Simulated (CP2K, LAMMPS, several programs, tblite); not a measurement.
Energy against volume for Cd2TeS, ordered on the zincblende lattice (P-4m2) with 4 atoms a cell, at fixed shape and fractional coordinates, computed by several methods (PBE and r2SCAN, where shown, with plane waves in the unnamed code); the cell shown is that of r2SCAN. With free coordinates or axes held, a curve is too stiff, and on another method's shape its minimum isn't the method's own volume. The symmetry is P-4m2 (No. 115, tetragonal); a = 4.408 Å, c = 6.182 Å in the conventional setting, 30.03 Å³ an atom. S is surrounded by 4 Cd at 2.59 Å; Cd is surrounded by 2 S at 2.59 Å and 2 Te at 2.80 Å; Te is surrounded by 4 Cd at 2.80 Å. (Calculated; spin-unpolarised; the phase may be known or hypothetical.) Energies count from each curve's lowest point; fits are third-order Birch-Murnaghan.

```
S Cd Te
1.0
     4.40802    0.00000    0.00000
     0.00000    4.40802    0.00000
     0.00000    0.00000    6.18223
S Cd Te
1 2 1
Direct
  0.00000 0.00000 0.00000
  0.00000 0.50000 0.78002
  0.50000 0.00000 0.21998
  0.50000 0.50000 0.50000
```

Question: PBE/DZVP (CP2K), on the shape of the cell shown, gives

| V (Å³/atom) | E (meV/atom) |
| --- | --- |
| 26.427 | 139.77 |
| 28.229 | 49.18 |
| 30.031 | 7.10 |
| 31.833 | 0.00 |
| 33.635 | 18.24 |

What equilibrium volume and bulk modulus follow?

Answer: V₀ = 31.36 Å³ an atom and B₀ = 42 GPa.

Question: GFN2-xTB (tblite), on the shape of the cell shown, as a cluster of 32 atoms at the zone centre, gives
```
V (Å³/atom)  E (meV/atom)
     26.427        192.22
     28.229         93.14
     30.031         35.10
     31.833          6.88
     33.635          0.00
```
What equilibrium volume and bulk modulus follow?

Answer: V₀ = 33.43 Å³ an atom and B₀ = 27 GPa. The lowest point lies at an end of the range, so the fit is barely bracketed.

Question: CdTeZnSeHgS0.sw (LAMMPS), on the shape of its own relaxed cell, gives

| V (Å³/atom) | E (meV/atom) |
| --- | --- |
| 27.382 | 17.43 |
| 28.256 | 4.17 |
| 29.130 | 0.00 |
| 30.004 | 3.88 |
| 30.877 | 15.04 |

What equilibrium volume and bulk modulus follow?

Answer: V₀ = 29.13 Å³ an atom and B₀ = 49 GPa.

GFN1-xTB (tblite), on the shape of the cell shown, as a cluster of 32 atoms at the zone centre:

| V (Å³/atom) | E (meV/atom) |
| --- | --- |
| 26.427 | 246.45 |
| 28.229 | 116.17 |
| 30.031 | 40.87 |
| 31.833 | 5.56 |
| 33.635 | 0.00 |

This method gives a far smaller gap than DFT, or none.
V₀ = 33.12 Å³ an atom and B₀ = 39 GPa. The lowest point lies at an end of the range, so the fit is barely bracketed.

PBE/SZV (CP2K), on the shape of the cell shown:
```tsv
V (Å³/atom)	E (meV/atom)
26.427	143.23
28.229	44.10
30.031	1.55
31.833	0.00
33.635	28.21
```
V₀ = 30.99 Å³ an atom and B₀ = 52 GPa.

Spin-orbit coupling is left out, which matters wherever the heavy atoms make up the band edges.

Wall times, where recorded: PBE single point in CP2K (10 runs, 4 atoms), 4 to 12 s each on 2 threads. They ran on Arm Neoverse V1. Each time covers all that its run computed. The hosts were shared, so the times are rough.
